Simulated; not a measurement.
# GaAs5: what a guessed cell relaxes into, part 3 of 3

Where does this trial cell of GaAs5 go when cell and atoms are let free?

DFT PBE, scalar-relativistic, plane waves, PAW.

## Step 5: Variant: xc lda, ecutwfc left out

The input, input.yaml:

```yaml
crystal:
  lattice:
    - [0.0, 3.9428604094, 3.9428604094]
    - [3.9428604094, 0.0, 3.9428604094]
    - [3.9428604094, 3.9428604094, 0.0]
  atoms:
    - { symbol: Ga, position: [0.0, 0.0, 0.0] }
    - { symbol: As, position: [0.3762931992, 0.3762931992, 0.8711204023] }
    - { symbol: As, position: [0.3762931992, 0.8711204023, 0.3762931992] }
    - { symbol: As, position: [0.8711204023, 0.3762931992, 0.3762931992] }
    - { symbol: As, position: [0.3762931992, 0.3762931992, 0.3762931992] }
    - { symbol: As, position: [0.75, 0.75, 0.75] }
kpoints:
  mp_grid: { grid: [8, 8, 8] }
hamiltonian:
  xc: lda
scf:
  occupations: { method: gaussian, width: 0.1 }
output:
  forces: true
  eigenvalues: true
  stress: true
relax:
  adjacent_minimum: "off"
  f_tol: 0.01
  max_steps: 80
  cell: { stress_tol: 0.05 }
```

Launch:

```
$ dft run input.yaml --threads 1 --pin off --max-ram 2560MiB --backend cpu --events-out ev --progress --plain --runs-dir out
```

Standard output:

```text
Warning: RAYON_NUM_THREADS=1 ignored (pool sized by the plan → 1); use --threads N
Engine: dft, x86_64-unknown-linux-gnu
Pseudopotentials: kind: paw
Pseudopotential: Ga, paw, valence charge 13, recommended cutoff 420 eV (normal), Ga.paw
Pseudopotential: As, paw, valence charge 15, recommended cutoff 420 eV (normal), As.paw
Functional definition: SPW92
  exchange = slater_x
  correlation = pw_c
Crystal: 6 atoms, lattice volume = 122.593 Å³
Basis set: ecut = 420 eV, 2421 PW (Γ)
Bands: 53, of which v1, the nominal top of the filled ones, is band 44 counted from 1 (43 counted from 0)
Symmetry: 24 space group operations
Space group: F-43m (ITA 216), of the structure as read, at distance tolerance 5.0e-5 Å
k-points: 29 of 512 (time reversal used)
Non-local potential: Ga, projectors of the file, l = 0: 2, l = 1: 2, l = 2: 3, l = 3: 1
Non-local potential: As, projectors of the file, l = 0: 2, l = 1: 2, l = 2: 3, l = 3: 1
PAW form: soft (Blöchl's): semilocal exchange-correlation on the pseudo side does not see the compensation charge
PAW frozen core: Ga, regenerated for the run's functional, and the local potential with it (the file was generated under x = pbe(κ = 0.804, μ = 0.2195149727645171), c = pbe(β = 0.06672455060314922))
PAW frozen core: As, regenerated for the run's functional, and the local potential with it (the file was generated under x = pbe(κ = 0.804, μ = 0.2195149727645171), c = pbe(β = 0.06672455060314922))
PAW one-centre angular grid: Ga, 590 points (default); XC on 64 Gauss nodes
PAW one-centre angular grid: As, 590 points (default); XC on 64 Gauss nodes
Initial density: superposition of atomic densities (neutral atoms: chi_scale 0, normalization atom), corrected by the library's trained network
Initial wavefunctions: pseudopotential atomic-orbital guess
Functional: x = slater, c = lda
SCF iter   1: F=—  HF=-27572.449813 eV  |F-HF|=—  |Δ(HF+E_count)|=         —  Δρ=5.54e-3  dr2=4.15e-2  ethr=1.77e-3  ⟨swp⟩=6.9  Hψ=5504  notcnv=0  defer=10
preconditioner: auto → Kerker (q_TF=auto, 2.582 Å⁻¹)  [metal: Δε(μ)=0.089 eV  Ē_g=10.762 eV  σ=0.100 eV  W_gap=0.46  n_scr=26 (ndim 8)  ℏωp=20.7 eV  f_vac=0.000  D(μ)=1.55/eV (n_scr^D=8)]
SCF iter   2: F=—  HF=-27572.439207 eV  |F-HF|=—  |Δ(HF+E_count)|=   1.06e-2  Δρ=3.03e-3  dr2=1.03e-2  ethr=4.71e-5  ⟨swp⟩=1.0  Hψ=1769  notcnv=0  defer=11
SCF iter   3: F=—  HF=-27572.435864 eV  |F-HF|=—  |Δ(HF+E_count)|=   3.34e-3  Δρ=8.46e-4  dr2=1.11e-3  ethr=1.17e-5  ⟨swp⟩=2.0  Hψ=2170  notcnv=0  defer=11
SCF iter   4: F=—  HF=-27572.435338 eV  |F-HF|=—  |Δ(HF+E_count)|=   5.26e-4  Δρ=3.14e-4  dr2=1.87e-4  ethr=1.26e-6  ⟨swp⟩=2.8  Hψ=2795  notcnv=0  defer=11
SCF iter   5: F=—  HF=-27572.435259 eV  |F-HF|=—  |Δ(HF+E_count)|=   7.91e-5  Δρ=8.71e-5  dr2=1.01e-5  ethr=2.12e-7  ⟨swp⟩=2.0  Hψ=2171  notcnv=0  defer=11
SCF iter   6: F=—  HF=-27572.435255 eV  |F-HF|=—  |Δ(HF+E_count)|=   4.74e-6  Δρ=4.07e-5  dr2=2.55e-6  ethr=1.15e-8  ⟨swp⟩=2.0  Hψ=2748  notcnv=0  defer=11
SCF iter   7: F=—  HF=-27572.435254 eV  |F-HF|=—  |Δ(HF+E_count)|=   8.37e-7  Δρ=1.48e-5  dr2=3.80e-7  ethr=2.89e-9  ⟨swp⟩=2.0  Hψ=2027  notcnv=0  defer=11
SCF iter   8: F=-27572.435254 eV  HF=-27572.435254 eV  |F-HF|=5.17e-8  |Δ(HF+E_count)|=   7.53e-8  Δρ=4.08e-6  dr2=4.14e-8  ethr=1.14e-10  ⟨swp⟩=8.3  Hψ=5935  notcnv=0
SCF 1 converged in 8 iterations: F = -27572.435254 eV  dr2 = 4.14e-8
relax step   1: F+E_penalty+E_count = -27572.43525354 eV  Δ(F+E_penalty+E_count) = +0.000e0 eV  max|allowed force component| = 8.389e-3 eV/Å  Δτ_max = 0.0000 Å  P = -3.998 GPa  Ω = 122.593 Å³  (8 SCF iters, dr2 threshold 1.00e-7 eV, accepted)
Crystal: 6 atoms, lattice volume = 113.014 Å³
Basis set: ecut = 420 eV, 2229 PW (Γ)
Initial density: handed on by an earlier stage of this run
Initial wavefunctions: those handed on with the density
iter 1 solved again at ethr=3.05e-6 eV; its pass at ethr=3.10e-3 eV (dr2=2.69e-3 eV) is discarded
SCF iter   1: F=—  HF=-27572.512865 eV  |F-HF|=—  |Δ(HF+E_count)|=         —  Δρ=1.35e-3  dr2=2.65e-3  ethr=3.05e-6  ⟨swp⟩=2.2  Hψ=7435  notcnv=0
preconditioner: auto → Kerker (q_TF=auto, 2.617 Å⁻¹)  [metal: Δε(μ)=0.093 eV  Ē_g=11.146 eV  σ=0.100 eV  W_gap=0.47  n_scr=26 (ndim 8)  ℏωp=21.5 eV  f_vac=0.000  D(μ)=1.79/eV (n_scr^D=14)]
SCF iter   2: F=—  HF=-27572.512504 eV  |F-HF|=—  |Δ(HF+E_count)|=   3.60e-4  Δρ=8.67e-4  dr2=1.21e-3  ethr=3.02e-6  ⟨swp⟩=2.0  Hψ=2808  notcnv=0
SCF iter   3: F=—  HF=-27572.512324 eV  |F-HF|=—  |Δ(HF+E_count)|=   1.80e-4  Δρ=2.89e-4  dr2=1.64e-4  ethr=1.38e-6  ⟨swp⟩=2.0  Hψ=2082  notcnv=0
SCF iter   4: F=—  HF=-27572.512224 eV  |F-HF|=—  |Δ(HF+E_count)|=   1.00e-4  Δρ=8.59e-5  dr2=1.58e-5  ethr=1.87e-7  ⟨swp⟩=2.0  Hψ=2821  notcnv=0
SCF iter   5: F=—  HF=-27572.512223 eV  |F-HF|=—  |Δ(HF+E_count)|=   7.80e-7  Δρ=4.23e-5  dr2=3.74e-6  ethr=1.80e-8  ⟨swp⟩=2.1  Hψ=2379  notcnv=0
SCF iter   6: F=-27572.512220 eV  HF=-27572.512220 eV  |F-HF|=1.45e-7  |Δ(HF+E_count)|=   2.70e-6  Δρ=1.67e-5  dr2=2.80e-7  ethr=6.82e-10  ⟨swp⟩=4.1  Hψ=6641  notcnv=0
SCF 2 converged in 6 iterations: F = -27572.512220 eV  dr2 = 2.80e-7
relax step   2: F+E_penalty+E_count = -27572.51222004 eV  Δ(F+E_penalty+E_count) = -7.697e-2 eV  max|allowed force component| = 3.094e-2 eV/Å  Δτ_max = 0.0077 Å  P = +1.944 GPa  Ω = 113.014 Å³  energy of the carried Pulay correction = +2.005e-3 eV  (6 SCF iters, dr2 threshold 6.00e-7 eV, accepted)
Crystal: 6 atoms, lattice volume = 115.938 Å³
iter 1 solved again at ethr=2.51e-7 eV; its pass at ethr=3.10e-3 eV (dr2=2.21e-4 eV) is discarded
SCF iter   1: F=—  HF=-27572.527547 eV  |F-HF|=—  |Δ(HF+E_count)|=         —  Δρ=4.26e-4  dr2=2.21e-4  ethr=2.51e-7  ⟨swp⟩=2.1  Hψ=7766  notcnv=0
preconditioner: auto → Kerker (q_TF=auto, 2.606 Å⁻¹)  [metal: Δε(μ)=0.071 eV  Ē_g=11.002 eV  σ=0.100 eV  W_gap=0.35  n_scr=26 (ndim 8)  ℏωp=21.3 eV  f_vac=0.000  D(μ)=1.72/eV (n_scr^D=14)]
SCF iter   2: F=—  HF=-27572.527522 eV  |F-HF|=—  |Δ(HF+E_count)|=   2.52e-5  Δρ=2.70e-4  dr2=9.32e-5  ethr=2.51e-7  ⟨swp⟩=2.0  Hψ=2815  notcnv=0
SCF iter   3: F=—  HF=-27572.527515 eV  |F-HF|=—  |Δ(HF+E_count)|=   7.38e-6  Δρ=8.58e-5  dr2=1.29e-5  ethr=1.06e-7  ⟨swp⟩=2.4  Hψ=2506  notcnv=0
SCF iter   4: F=—  HF=-27572.527507 eV  |F-HF|=—  |Δ(HF+E_count)|=   7.38e-6  Δρ=2.69e-5  dr2=1.59e-6  ethr=1.47e-8  ⟨swp⟩=2.0  Hψ=2819  notcnv=0
SCF iter   5: F=-27572.527506 eV  HF=-27572.527507 eV  |F-HF|=8.05e-7  |Δ(HF+E_count)|=   1.47e-7  Δρ=1.34e-5  dr2=3.70e-7  ethr=6.82e-10  ⟨swp⟩=5.1  Hψ=6203  notcnv=0
SCF 3 converged in 5 iterations: F = -27572.527506 eV  dr2 = 3.70e-7
relax step   3: F+E_penalty+E_count = -27572.52750637 eV  Δ(F+E_penalty+E_count) = -1.529e-2 eV  max|allowed force component| = 2.463e-2 eV/Å  Δτ_max = 0.0005 Å  P = -0.146 GPa  Ω = 115.938 Å³  energy of the carried Pulay correction = +1.376e-3 eV  (5 SCF iters, dr2 threshold 6.00e-7 eV, accepted)
Crystal: 6 atoms, lattice volume = 115.716 Å³
iter 1 solved again at ethr=2.00e-8 eV; its pass at ethr=3.10e-3 eV (dr2=1.76e-5 eV) is discarded
SCF iter   1: F=—  HF=-27572.527979 eV  |F-HF|=—  |Δ(HF+E_count)|=         —  Δρ=1.26e-4  dr2=1.87e-5  ethr=2.00e-8  ⟨swp⟩=2.1  Hψ=6248  notcnv=0
preconditioner: auto → Kerker (q_TF=auto, 2.607 Å⁻¹)  [metal: Δε(μ)=0.044 eV  Ē_g=11.012 eV  σ=0.100 eV  W_gap=0.24  n_scr=26 (ndim 8)  ℏωp=21.3 eV  f_vac=0.000  D(μ)=1.72/eV (n_scr^D=14)]
SCF iter   2: F=—  HF=-27572.527977 eV  |F-HF|=—  |Δ(HF+E_count)|=   1.63e-6  Δρ=7.99e-5  dr2=9.31e-6  ethr=2.00e-8  ⟨swp⟩=1.0  Hψ=1537  notcnv=0
SCF iter   3: F=—  HF=-27572.527976 eV  |F-HF|=—  |Δ(HF+E_count)|=   1.44e-6  Δρ=2.07e-5  dr2=5.60e-7  ethr=1.06e-8  ⟨swp⟩=2.0  Hψ=2089  notcnv=0
SCF iter   4: F=—  HF=-27572.527975 eV  |F-HF|=—  |Δ(HF+E_count)|=   5.91e-7  Δρ=7.99e-6  dr2=6.31e-8  ethr=6.36e-10  ⟨swp⟩=2.0  Hψ=2820  notcnv=0
SCF iter   5: F=-27572.527975 eV  HF=-27572.527975 eV  |F-HF|=6.03e-9  |Δ(HF+E_count)|=   1.97e-8  Δρ=2.48e-6  dr2=5.77e-9  ethr=6.02e-11  ⟨swp⟩=4.0  Hψ=5317  notcnv=0
SCF 4 converged in 5 iterations: F = -27572.527975 eV  dr2 = 5.77e-9
relax step   4: F+E_penalty+E_count = -27572.52797515 eV  Δ(F+E_penalty+E_count) = -4.688e-4 eV  max|allowed force component| = 2.157e-2 eV/Å  Δτ_max = 0.0020 Å  P = -0.001 GPa  Ω = 115.716 Å³  energy of the carried Pulay correction = +1.423e-3 eV  (5 SCF iters, dr2 threshold 5.30e-8 eV, accepted)
Crystal: 6 atoms, lattice volume = 115.689 Å³
iter 1 solved again at ethr=6.36e-7 eV; its pass at ethr=3.10e-3 eV (dr2=5.60e-4 eV) is discarded
SCF iter   1: F=—  HF=-27572.528991 eV  |F-HF|=—  |Δ(HF+E_count)|=         —  Δρ=7.19e-4  dr2=6.14e-4  ethr=6.36e-7  ⟨swp⟩=2.0  Hψ=5461  notcnv=0
preconditioner: auto → Kerker (q_TF=auto, 2.607 Å⁻¹)  [metal: Δε(μ)=0.092 eV  Ē_g=11.013 eV  σ=0.100 eV  W_gap=0.48  n_scr=26 (ndim 8)  ℏωp=21.3 eV  f_vac=0.000  D(μ)=1.70/eV (n_scr^D=14)]
SCF iter   2: F=—  HF=-27572.528944 eV  |F-HF|=—  |Δ(HF+E_count)|=   4.66e-5  Δρ=4.54e-4  dr2=2.96e-4  ethr=6.36e-7  ⟨swp⟩=1.0  Hψ=1537  notcnv=0
SCF iter   3: F=—  HF=-27572.528882 eV  |F-HF|=—  |Δ(HF+E_count)|=   6.27e-5  Δρ=4.88e-5  dr2=4.34e-6  ethr=3.36e-7  ⟨swp⟩=2.0  Hψ=1847  notcnv=0
SCF iter   4: F=—  HF=-27572.528887 eV  |F-HF|=—  |Δ(HF+E_count)|=   5.35e-6  Δρ=2.41e-5  dr2=7.67e-7  ethr=4.94e-9  ⟨swp⟩=2.0  Hψ=2826  notcnv=0
SCF iter   5: F=—  HF=-27572.528887 eV  |F-HF|=—  |Δ(HF+E_count)|=   2.11e-7  Δρ=9.24e-6  dr2=7.78e-8  ethr=8.71e-10  ⟨swp⟩=2.0  Hψ=2821  notcnv=0
SCF iter   6: F=-27572.528887 eV  HF=-27572.528887 eV  |F-HF|=6.52e-9  |Δ(HF+E_count)|=   3.30e-9  Δρ=2.19e-6  dr2=4.36e-9  ethr=3.30e-11  ⟨swp⟩=4.1  Hψ=4903  notcnv=0
SCF 5 converged in 6 iterations: F = -27572.528887 eV  dr2 = 4.36e-9
relax step   5: F+E_penalty+E_count = -27572.52888686 eV  Δ(F+E_penalty+E_count) = -9.117e-4 eV  max|allowed force component| = 1.241e-3 eV/Å  Δτ_max = 0.0117 Å  P = +0.018 GPa  Ω = 115.689 Å³  energy of the carried Pulay correction = +1.429e-3 eV  (6 SCF iters, dr2 threshold 2.91e-8 eV, accepted)
Initial wavefunctions: pseudopotential atomic-orbital guess (no wavefunctions were taken with the density)
iter 1 solved again at ethr=1.36e-8 eV; its pass at ethr=3.10e-3 eV (dr2=1.20e-5 eV) is discarded
SCF iter   1: F=—  HF=-27572.527505 eV  |F-HF|=—  |Δ(HF+E_count)|=         —  Δρ=4.22e-5  dr2=6.15e-7  ethr=1.36e-8  ⟨swp⟩=3.0  Hψ=9001  notcnv=0
preconditioner: auto → Kerker (q_TF=auto, 2.607 Å⁻¹)  [metal: Δε(μ)=0.094 eV  Ē_g=11.012 eV  σ=0.100 eV  W_gap=0.49  n_scr=26 (ndim 8)  ℏωp=21.3 eV  f_vac=0.000  D(μ)=1.70/eV (n_scr^D=14)]
SCF iter   2: F=—  HF=-27572.527511 eV  |F-HF|=—  |Δ(HF+E_count)|=   5.97e-6  Δρ=3.61e-5  dr2=7.10e-7  ethr=6.99e-10  ⟨swp⟩=2.0  Hψ=2820  notcnv=0
SCF iter   3: F=—  HF=-27572.527511 eV  |F-HF|=—  |Δ(HF+E_count)|=   9.53e-8  Δρ=1.48e-5  dr2=1.39e-7  ethr=6.99e-10  ⟨swp⟩=2.0  Hψ=1848  notcnv=0
SCF iter   4: F=—  HF=-27572.527511 eV  |F-HF|=—  |Δ(HF+E_count)|=   9.18e-8  Δρ=3.54e-6  dr2=1.31e-8  ethr=1.58e-10  ⟨swp⟩=2.0  Hψ=2042  notcnv=0
SCF iter   5: F=—  HF=-27572.527511 eV  |F-HF|=—  |Δ(HF+E_count)|=   9.34e-9  Δρ=1.70e-6  dr2=2.44e-9  ethr=1.49e-11  ⟨swp⟩=2.1  Hψ=2150  notcnv=0
SCF iter   6: F=—  HF=-27572.527511 eV  |F-HF|=—  |Δ(HF+E_count)|=  6.11e-10  Δρ=2.76e-7  dr2=7.61e-11  ethr=2.77e-12  ⟨swp⟩=2.0  Hψ=2819  notcnv=0
SCF iter   7: F=-27572.527511 eV  HF=-27572.527511 eV  |F-HF|=3.64e-12  |Δ(HF+E_count)|=  2.18e-11  Δρ=5.91e-8  dr2=4.06e-12  ethr=1.00e-12  ⟨swp⟩=4.3  Hψ=5385  notcnv=0
SCF 6 converged in 7 iterations: F = -27572.527511 eV  dr2 = 4.06e-12
relax step   6: F+E_penalty+E_count = -27572.52751109 eV  Δ(F+E_penalty+E_count) = +1.376e-3 eV  max|allowed force component| = 1.248e-3 eV/Å  Δτ_max = 0.0000 Å  P = +0.015 GPa  Ω = 115.689 Å³  stress off target by 1.54e-2 GPa  SCF on the basis re-selected at this cell (its energy is not comparable with the rows above)  (7 SCF iters)
basis re-selected at this cell: Δ(F+E_penalty+E_count) = +1.376e-3 eV, ΔP = -0.002 GPa vs the last step (what re-selecting the basis moved, of the pressure what is left beyond the Pulay correction that the steps carried, after the strain that the cell walked since its last selection, with what the two solves' SCF thresholds leave and, on support functions, any second-order correction that the steps lacked; it is no measure of the basis error at this ecutwfc). This SCF's stress stands 1.54e-2 GPa from its target on what of the cell is left free (relax.cell.stress_tol is 5.00e-2 GPa) and its largest allowed force component is 1.25e-3 eV/Å (relax.f_tol is 1.00e-2 eV/Å): within both
SCF converged after 7 iterations
Free energy (F): -27572.527511 eV
Harris-Foulkes:  -27572.527511 eV  (|F-HF|=3.64e-12)
Internal energy: -27572.519026 eV  (E = F + TS)
E sigma→0 (E₀):  -27572.523269 eV
Entropy (-TS):   -0.008485 eV (-1.414 meV/atom)
Fermi energy:    11.448959 eV
--- Per-component energies (eV) ---
  E_band       = -1118.287414
  E_kinetic    = 631.458071
  E_local      = -9451.697130  (includes V_loc(G=0)·N_el)
  E_nonlocal   = -2906.617015
  E_hartree    = 5163.723789
  E_xc         = -466.694039
  E_vxc        = -459.579299  (∫ρ·V_xc dr)
  E_paw        = -10669.107183  (= ΣΔE_a)
  E_vpaw       = 740.700328  (= ΣTr[D̂ρ^β])
  E_aug_tail   = -0.000091  (compensation charges beyond the density's cutoff)
  E_ewald      = -9885.690059
  E_core_change = 12.104630  (= ΣΔE_core)
  E_smearing   = -0.008485  (= −TS)
  E_closure    = 0.000000  (closes the sum)
  Σ components = -27572.527511   (vs F -27572.527511, Δ=0.00e0)
--- Forces (eV/Å), atoms counted from 1 ---
  atom   1  Ga    -0.00000000    -0.00000000    -0.00000000
  atom   2  As     0.00124833     0.00124833    -0.00124833
  atom   3  As     0.00124833    -0.00124833     0.00124833
  atom   4  As    -0.00124833     0.00124833     0.00124833
  atom   5  As    -0.00124833    -0.00124833    -0.00124833
  atom   6  As    -0.00000000     0.00000000     0.00000000
  max |Σ_I F_I| component: 3.95e-17 eV/Å
--- Stress (GPa, compression-positive) ---
        0.015412       0.000000       0.000000
        0.000000       0.015412      -0.000000
        0.000000       0.000000       0.015412
  P = ⅓ Tr σ = 0.0154 GPa (0.154 kbar)
--- Band table (eV; the first three rows and the last of 29) ---
  k-point 0: bands = ["-24.8850", "-24.8576", "-24.8576", "-24.8576", "-24.8561", "-24.8561", "-24.8044", "-24.8044", "-24.8044", "-24.7867", "-24.7867", "-24.7867", "-24.7864", "-24.7864", "-24.7864", "-24.7836", "-24.7836", "-24.7553", "-24.7553", "-24.7553", "-24.5239", "-24.5239", "-24.5239", "-24.5234", "-24.5234", "-3.7018", "-3.2530", "-3.2530", "-3.2530", "-3.2514", "-3.2514", "1.6328", "2.0617", "2.0617", "2.0617", "3.7863", "6.0376", "6.0376", "6.0376", "7.2720", "8.3889", "8.3889", "9.7870", "9.7870", "9.7870", "15.0321", "15.0321", "15.0321", "15.4715", "15.4715", "15.4715", "18.8809", "18.9152"]
  k-point 1: bands = ["-24.8827", "-24.8567", "-24.8567", "-24.8567", "-24.8533", "-24.8533", "-24.8045", "-24.8037", "-24.8037", "-24.7898", "-24.7874", "-24.7874", "-24.7867", "-24.7867", "-24.7864", "-24.7839", "-24.7839", "-24.7583", "-24.7583", "-24.7553", "-24.5239", "-24.5239", "-24.5239", "-24.5234", "-24.5234", "-3.6072", "-3.2530", "-3.2530", "-3.2523", "-3.2513", "-3.2513", "1.2258", "1.7735", "2.0155", "2.0155", "4.2871", "6.1685", "6.1685", "6.2104", "7.3267", "8.1064", "8.1064", "10.3335", "10.3537", "10.3537", "14.1602", "14.5316", "14.5316", "15.2738", "15.2738", "15.4938", "18.1415", "18.6948"]
  k-point 2: bands = ["-24.8772", "-24.8561", "-24.8561", "-24.8532", "-24.8436", "-24.8436", "-24.8051", "-24.8018", "-24.8018", "-24.7981", "-24.7908", "-24.7908", "-24.7874", "-24.7874", "-24.7864", "-24.7843", "-24.7843", "-24.7662", "-24.7662", "-24.7553", "-24.5239", "-24.5239", "-24.5239", "-24.5234", "-24.5234", "-3.3515", "-3.2540", "-3.2540", "-3.2501", "-3.2501", "-3.2315", "0.2168", "1.6165", "1.9139", "1.9139", "4.8394", "6.3572", "6.3572", "6.3682", "8.0192", "8.0192", "8.2762", "11.2274", "11.3718", "11.3718", "12.9729", "13.0938", "13.0938", "15.4909", "15.4909", "15.5491", "16.4002", "18.1036"]
  k-point 28: bands = ["-24.8501", "-24.8492", "-24.8476", "-24.8475", "-24.8209", "-24.8198", "-24.8161", "-24.8147", "-24.8004", "-24.8003", "-24.7983", "-24.7982", "-24.7898", "-24.7897", "-24.7867", "-24.7859", "-24.7854", "-24.7854", "-24.7753", "-24.7751", "-24.5239", "-24.5238", "-24.5237", "-24.5234", "-24.5233", "-3.2686", "-3.2658", "-3.2522", "-3.2519", "-3.2470", "-1.7052", "-1.6560", "0.0803", "1.1085", "2.3498", "5.3422", "6.4364", "6.6589", "9.2571", "9.4975", "9.8563", "10.0395", "10.0642", "10.6565", "11.3724", "12.7498", "13.4819", "13.6544", "13.6966", "14.4464", "14.5131", "14.5698", "15.8120"]
--- Relaxed structure (5 steps of the walk, 5 accepted, 1 SCFs on fresh bases) ---
  F+E_penalty+E_count = -27572.52751109 eV   max|allowed force component| = 1.248e-3 eV/Å   (the final SCF, on the basis selected at the relaxed cell)
  cell:  # Å, volume = 115.6886 Å³
    - [-3.260232243257156e-33, 3.86740926595827, 3.86740926595827]
    - [3.86740926595827, -1.3892801397278675e-33, 3.86740926595827]
    - [3.86740926595827, 3.86740926595827, -2.202151188856018e-33]
  atoms:
    - { symbol: Ga, position: [-1.164387951501617e-17, -1.1536179569596397e-17, -1.1531596593195558e-17] }
    - { symbol: As, position: [0.37475632948393, 0.37475632948393, 0.8757310115482098] }
    - { symbol: As, position: [0.37475632948393, 0.8757310115482098, 0.37475632948393] }
    - { symbol: As, position: [0.8757310115482098, 0.37475632948393, 0.37475632948393] }
    - { symbol: As, position: [0.37475632948393, 0.37475632948393, 0.37475632948393] }
    - { symbol: As, position: [0.75, 0.75, 0.75] }
```

Wall time 98 s (1 thread of Intel Xeon Platinum 8259CL at 2.50GHz (Skylake/Cascade Lake), shared host); peak memory 0.49 GiB.

```csv
run,ending,energy change,pressure (GPa),gap (eV),force (eV/Å),cycles,time
step 4,converged,-,0.0,0.00,0.00,-,1.8 min
variant,converged,not comparable,0.0,0.00,0.00,-,98 s
```

A change of functional puts the total energy on another scale; the final volume goes from 124.38 to 115.69 Å³.

## Step 6: What came out

This closing draws on all 3 parts. Changes of volume or cell count from the first structure of part 1.

| quantity | value |
| --- | --- |
| symmetry at the end (tolerance 0.05 Å) | space group F-43m (No. 216) |
| conventional cell | a = 7.924 Å, b = 7.924 Å, c = 7.924 Å, α = 90.00°, β = 90.00°, γ = 90.00° |
| volume | 20.73 Å³/atom |
| energy over the elements | +0.47 eV/atom |
| gap on the mesh | none (metal) |

**Reading.** The space group F-43m (No. 216) is kept, and the volume per atom shrinks by 6.9 % from the first guess. The formation energy is positive, so the separate elements lie lower. No finished test with a distortion of lower symmetry is shown, so the end may be a saddle point.
